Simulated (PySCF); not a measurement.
# C2H4N2OSSi: runs on many settings, part 2 of 2

PySCF 2.14.0. Atoms count from 0. Earlier steps stand in the parts before.

## (4) Indirect couplings: PW91/6-311G**

Job settings and geometry (Å):

```
{"job": {"kind": "j", "xc": "PW91", "basis": "6-311G**", "scf": {"aux": "def2-universal-jkfit"}}, "charge": 0, "multiplicity": 1}
Si    -1.911544    -0.516052    -0.679797
O     -0.837074     0.378040     0.201480
C      0.466687     0.208678     0.230620
C      1.373021     0.989329     0.999373
N      2.615941     0.611981     0.846489
S      2.672774    -0.638007    -0.186582
N      1.076713    -0.726276    -0.469420
H     -1.845510    -1.913078    -0.262079
H     -3.112592     0.184797    -0.250618
H     -1.610188    -0.383322    -2.101781
H      1.117197     1.806581     1.646351
```

With the program's defaults for keys left out, this is: PW91/6-311G** indirect spin-spin coupling, non-relativistic, gas phase.

Log:

```text
final grid: 100768 points
cycle   1  E = -950.8787766847  dE =  1.299e+00  |g| = 8.496e-01  |ddm| = 3.169e+00
cycle   2  E = -950.3244187296  dE =  5.544e-01  |g| = 1.833e+00  |ddm| = 2.049e+00
cycle   3  E = -950.9654815147  dE = -6.411e-01  |g| = 3.918e-01  |ddm| = 1.755e+00
cycle   4  E = -950.9932612834  dE = -2.778e-02  |g| = 2.109e-01  |ddm| = 4.582e-01
cycle   5  E = -951.0010392949  dE = -7.778e-03  |g| = 8.994e-02  |ddm| = 1.875e-01
cycle   6  E = -951.0026311916  dE = -1.592e-03  |g| = 3.848e-02  |ddm| = 9.445e-02
cycle   7  E = -951.0029291037  dE = -2.979e-04  |g| = 1.299e-02  |ddm| = 3.081e-02
cycle   8  E = -951.0029676787  dE = -3.857e-05  |g| = 4.086e-03  |ddm| = 1.317e-02
cycle   9  E = -951.0029717960  dE = -4.117e-06  |g| = 1.001e-03  |ddm| = 4.509e-03
cycle  10  E = -951.0029720213  dE = -2.254e-07  |g| = 3.751e-04  |ddm| = 1.157e-03
cycle  11  E = -951.0029720509  dE = -2.956e-08  |g| = 1.195e-04  |ddm| = 3.485e-04
cycle  12  E = -951.0029720537  dE = -2.766e-09  |g| = 2.149e-05  |ddm| = 1.031e-04
cycle  13  E = -951.0029720538  dE = -1.087e-10  |g| = 5.490e-06  |ddm| = 2.685e-05
converged SCF energy = -951.0029720538

Indirect spin-spin couplings (Hz)
  i      j    bonds     total        FC       PSO       DSO        SD
  0 Si   1 O    1    -34.339   -30.466    -4.634     0.060     0.703
  0 Si   2 C    2      3.091     2.942     0.154     0.027    -0.031
  0 Si   3 C    3     -2.639    -2.287    -0.253     0.055    -0.154
  0 Si   4 N    4     -0.153    -0.158     0.032    -0.024    -0.003
  0 Si   6 N    3      2.681     2.546     0.081     0.014     0.040
  0 Si   7 H    1   -191.922  -192.571     1.096    -0.275    -0.171
  0 Si   8 H    1   -194.327  -194.958     1.005    -0.265    -0.110
  0 Si   9 H    1   -191.965  -192.615     1.096    -0.275    -0.171
  0 Si  10 H    4      0.216     0.312    -0.237     0.215    -0.074
  1 O    2 C    1     22.735    18.926     4.015    -0.206         -
  1 O    3 C    2    -13.864   -14.550     0.701    -0.015         -
  1 O    4 N    3     -0.762    -0.739     0.062    -0.018    -0.067
  1 O    6 N    2      0.675     1.077    -0.954     0.003     0.549
  1 O    7 H    2     -1.686    -1.784    -0.038     0.136         -
  1 O    8 H    2    -17.602   -17.629     0.050    -0.023         -
  1 O    9 H    2     -1.695    -1.793    -0.039     0.136         -
  1 O   10 H    3      1.052     0.997     0.089    -0.034         -
  2 C    3 C    1     63.400    67.631    -4.625     0.394         -
  2 C    4 N    2      3.974     3.394     0.349    -0.019     0.250
  2 C    5 S    2      0.846    -0.087     0.928     0.005         -
  2 C    6 N    1     -1.231    -5.302     5.084    -0.157    -0.856
  2 C    7 H    3      0.024     0.128    -0.087    -0.017         -
  2 C    8 H    3      5.665     5.833     0.264    -0.432         -
  2 C    9 H    3      0.014     0.118    -0.087    -0.018         -
  2 C   10 H    2     12.780    13.308    -0.426    -0.102         -
  3 C    4 N    1      3.901    -0.976     5.738    -0.113    -0.748
  3 C    5 S    2     -2.748    -2.114    -0.625    -0.008         -
  3 C    6 N    2      0.484    -0.073     0.337    -0.007     0.226
  3 C    7 H    4      0.152     0.201     0.155    -0.203         -
  3 C    8 H    4     -0.235    -0.184     0.151    -0.202         -
  3 C    9 H    4      0.158     0.207     0.155    -0.204         -
  3 C   10 H    1    173.482   172.302     0.034     1.147         -
  4 N    5 S    1     25.202    19.801     5.624    -0.019    -0.204
  4 N    6 N    2      0.797     3.218    -2.577    -0.006     0.162
  4 N   10 H    2    -15.119   -16.081     0.851     0.126    -0.015
  5 S    6 N    1     26.305    21.989     4.412    -0.021    -0.074
  5 S   10 H    3      6.670     6.691     0.155    -0.176         -
  6 N    7 H    4     -0.181    -0.170     0.090    -0.113     0.012
  6 N    9 H    4     -0.175    -0.165     0.090    -0.112     0.012
  6 N   10 H    3     -0.351    -0.557    -0.046     0.226     0.026
  7 H    8 H    2      9.812    11.236     1.013    -2.436         -
  7 H    9 H    2     10.398    11.610     0.852    -2.064         -
  7 H   10 H    5     -0.262    -0.008     0.726    -0.980         -
  8 H    9 H    2      9.831    11.255     1.013    -2.437         -
  9 H   10 H    5     -0.263    -0.008     0.727    -0.982         -
```

Run time: 41 s. Hardware: 1 thread of Intel Xeon Platinum 8259CL at 2.50GHz, shared host; peak memory 0.61 GiB.

The basis is not made for couplings: without tight functions at the nuclei these values are rough.

Key values: J(Si0,H7) -192.7 Hz, J(C3,H10) 173.5 Hz, J(C2,C3) 63.4 Hz (means over like pairs).

## (5) NMR shieldings: PBE0/pcSseg-1

The job, as its differences from that of step 4:

```diff
@@ -1,2 +1,2 @@
-{"job": {"kind": "j", "xc": "PW91", "basis": "6-311G**", "scf": {"aux": "def2-universal-jkfit"}}, "charge": 0, "multiplicity": 1}
+{"job": {"kind": "nmr", "xc": "PBE0", "basis": "pcSseg-1", "pop": false, "grid": 1, "scf": {"level_shift": 0.2}}, "charge": 0, "multiplicity": 1}
 Si    -1.911544    -0.516052    -0.679797
```

Method: GIAO PBE0/pcSseg-1 NMR shielding, non-relativistic, gas phase.

Log:

```text
final grid: 48400 points
cycle   1  E = -950.3154269027  dE =  1.470e+00  |g| = 7.036e-01  |ddm| = 3.358e+00
cycle   2  E = -950.3398752686  dE = -2.445e-02  |g| = 6.919e-01  |ddm| = 8.956e-01
cycle   3  E = -950.4165591085  dE = -7.668e-02  |g| = 9.516e-02  |ddm| = 3.240e-01
cycle   4  E = -950.4183995461  dE = -1.840e-03  |g| = 3.369e-02  |ddm| = 1.065e-01
cycle   5  E = -950.4186118813  dE = -2.123e-04  |g| = 1.067e-02  |ddm| = 3.254e-02
cycle   6  E = -950.4186351031  dE = -2.322e-05  |g| = 3.412e-03  |ddm| = 1.148e-02
cycle   7  E = -950.4186372362  dE = -2.133e-06  |g| = 1.315e-03  |ddm| = 3.957e-03
cycle   8  E = -950.4186376276  dE = -3.914e-07  |g| = 3.336e-04  |ddm| = 1.366e-03
cycle   9  E = -950.4186376622  dE = -3.460e-08  |g| = 1.056e-04  |ddm| = 6.172e-04
cycle  10  E = -950.4186376670  dE = -4.825e-09  |g| = 3.552e-05  |ddm| = 2.236e-04
cycle  11  E = -950.4186376679  dE = -8.488e-10  |g| = 1.510e-05  |ddm| = 8.758e-05
level shift removed, Fock matrix diagonalised once more
converged SCF energy = -950.4186376679

GIAO shielding tensors (ppm)
atom      isotropic    diamagn.    paramagn.     s11        s22        s33       span
  0 Si     385.150     879.918    -494.767    351.514    356.024    447.913     96.399
  1 O      239.486     397.198    -157.713    118.280    264.151    336.026    217.746
  2 C       17.437     248.951    -231.515    -45.569     30.020     67.859    113.429
  3 C       43.932     252.414    -208.482    -30.891     33.549    129.140    160.031
  4 N     -141.740     330.630    -472.370   -424.215   -208.664    207.659    631.873
  5 S       35.198    1057.269   -1022.071   -146.557    113.097    139.055    285.612
  6 N      -63.176     330.836    -394.012   -270.174   -117.176    197.821    467.994
  7 H       26.449      29.379      -2.930     23.419     24.808     31.120      7.701
  8 H       26.726      29.329      -2.603     22.688     25.653     31.836      9.148
  9 H       26.448      29.373      -2.925     23.417     24.803     31.124      7.707
 10 H       23.618      29.659      -6.040     20.550     24.563     25.741      5.192
```

Wall time 16 s (1 thread of Intel Xeon Platinum 8259CL at 2.50GHz, shared host); peak memory 0.79 GiB.

This run: δ C2 169.5, C3 143.0, Si0 -36.0, O1 96.6, H10 8.10, H7 5.18 ppm (means over like atoms).

## (6) Ultraviolet spectrum: PBE0/def2-SVPD

The job, as its differences from that of step 5:

```diff
@@ -1,2 +1,2 @@
-{"job": {"kind": "nmr", "xc": "PBE0", "basis": "pcSseg-1", "pop": false, "grid": 1, "scf": {"level_shift": 0.2}}, "charge": 0, "multiplicity": 1}
+{"job": {"kind": "uv", "xc": "PBE0", "basis": "def2-SVPD", "nstates": 3, "ntriplets": 2, "tda": false, "scf": {"level_shift": 2.0, "max_cycle": 72}}, "charge": 0, "multiplicity": 1}
 Si    -1.911544    -0.516052    -0.679797
```

Level: TDDFT PBE0/def2-SVPD, vertical, gas phase, core orbitals frozen in the response.

Log:

```text
final grid: 100768 points
cycle   1  E = -949.5780859253  dE =  1.829e+00  |g| = 1.317e+00  |ddm| = 4.305e+00
cycle   2  E = -949.9414003276  dE = -3.633e-01  |g| = 5.349e-01  |ddm| = 1.540e+00
cycle   3  E = -950.0109273648  dE = -6.953e-02  |g| = 3.605e-01  |ddm| = 6.605e-01
cycle   4  E = -950.0437078967  dE = -3.278e-02  |g| = 2.554e-01  |ddm| = 4.034e-01
cycle   5  E = -950.0614241083  dE = -1.772e-02  |g| = 1.861e-01  |ddm| = 2.772e-01
cycle   6  E = -950.0709972127  dE = -9.573e-03  |g| = 1.430e-01  |ddm| = 2.029e-01
cycle   7  E = -950.0767834569  dE = -5.786e-03  |g| = 1.113e-01  |ddm| = 1.551e-01
cycle   8  E = -950.0803171767  dE = -3.534e-03  |g| = 9.002e-02  |ddm| = 1.222e-01
cycle   9  E = -950.0826092039  dE = -2.292e-03  |g| = 7.443e-02  |ddm| = 9.899e-02
cycle  10  E = -950.0841764466  dE = -1.567e-03  |g| = 6.214e-02  |ddm| = 7.976e-02
[... 52 cycles left out ...]
cycle  63  E = -950.0882417522  dE = -1.006e-08  |g| = 2.700e-04  |ddm| = 6.333e-05
cycle  64  E = -950.0882417604  dE = -8.165e-09  |g| = 2.432e-04  |ddm| = 5.691e-05
cycle  65  E = -950.0882417670  dE = -6.630e-09  |g| = 2.192e-04  |ddm| = 5.129e-05
cycle  66  E = -950.0882417724  dE = -5.384e-09  |g| = 1.976e-04  |ddm| = 4.627e-05
cycle  67  E = -950.0882417767  dE = -4.370e-09  |g| = 1.783e-04  |ddm| = 4.168e-05
cycle  68  E = -950.0882417803  dE = -3.555e-09  |g| = 1.609e-04  |ddm| = 3.755e-05
cycle  69  E = -950.0882417832  dE = -2.889e-09  |g| = 1.452e-04  |ddm| = 3.386e-05
cycle  70  E = -950.0882417855  dE = -2.349e-09  |g| = 1.311e-04  |ddm| = 3.059e-05
cycle  71  E = -950.0882417875  dE = -1.919e-09  |g| = 1.183e-04  |ddm| = 2.763e-05
cycle  72  E = -950.0882417890  dE = -1.565e-09  |g| = 1.069e-04  |ddm| = 2.495e-05
SCF not converged, last energy = -950.0882417890
```

It took 1.8 min on 1 thread of Intel Xeon Platinum 8259CL at 2.50GHz, shared host; peak memory 0.72 GiB.

Why it failed: The energy still falls at cycle 72 (gradient 1.1e-04): so large a level shift slows each step until the cap is reached. Cure: lower it to 0.1 to 0.3, or drop it. Numbers printed on the way are no properties of the molecule.

## (7) Comparing the runs: NMR shifts

Shifts (ppm) of some atoms, chosen among heavy atoms and hydrogens apart, means over like atoms, with basis size and wall time:

| run | C2 | C3 | H10 | H7 | Si0 | O1 | N4 | functions | time |
| --- | --- | --- | --- | --- | --- | --- | --- | --- | --- |
| WP04/pcSseg-1 | 171.2 | 144.5 | 7.89 | 4.40 | -46.3 | 94.4 | 405.9 | 153 | 43 s |
| PBE0/pcSseg-1 | 169.5 | 143.0 | 8.10 | 5.18 | -36.0 | 96.6 | 409.5 | 153 | 16 s |

## (8) Run by run: spin-spin couplings

Couplings (Hz), each a mean over the pairs like the one named, with basis size and wall time:

| run | Si0–H7 | C3–H10 | C2–C3 | S5–N6 | N4–S5 | C2–N6 | Si0–O1 | functions | time |
| --- | --- | --- | --- | --- | --- | --- | --- | --- | --- |
| PBE0/pcSseg-1 | -220.3 | 187.6 | 84.0 | 20.1 | 19.8 | -15.8 | -13.2 | 153 | 36 s |
| PW91/6-311G** | -192.7 | 173.5 | 63.4 | 26.3 | 25.2 | -1.2 | -34.3 | 166 | 41 s |

## (9) Results

The summary covers parts 1 to 2.

| quantity | value |
| --- | --- |
| 13C shifts against TMS (WP04/pcSseg-1) | 171.2, 144.5 ppm |
| 1H shifts against TMS (WP04/pcSseg-1, means over atoms taken as alike) | 7.89, 4.40 ppm |
| 29Si shifts against TMS (WP04/pcSseg-1) | -46.3 ppm |
| 17O shifts against H2O (WP04/pcSseg-1) | 94.4 ppm |
| 15N shifts against NH3 (WP04/pcSseg-1) | 405.9, 332.1 ppm |
| shieldings of S (WP04/pcSseg-1) | S5 -18.1 ppm |
| surface potential, least and greatest | -1.43 V and 1.94 V |
| largest coupling of the table (PBE0/pcSseg-1) | 1J(Si,H) Si0–H7, -220.3 Hz |
| range of the shift of Si0 | -46.3 to -36.0 ppm |
| range of J(Si0,H7), mean over like pairs | -220.3 to -192.7 Hz |
| property runs in this session | 5, of which 1 failed and 0 gave unsound results |

Single values in the summary come from the first run of each kind that ended normally (WP04/pcSseg-1; PBE0/pcSseg-1), which need not be the best level. At WP04/pcSseg-1: Shielding is most anisotropic at N4 (span 627 ppm, paramagnetic term -486 ppm). NICS(1)zz of -28 ppm above the planar ring from C2 marks a diatropic (aromatic) ring current. By nearest atom (WP04/pcSseg-1), the HOMO sits on S5 39 %; O1 16 % and the LUMO on N4 29 %; S5 21 %. Couplings across rotatable bonds belong to this one conformer; where others are populated, the observed values are averages. The coupling Si0–H7, as a mean over pairs of its kind, runs from -220.3 Hz (PBE0/pcSseg-1) to -192.7 Hz (PW91/6-311G**). Couplings from bases without tight functions are rough.
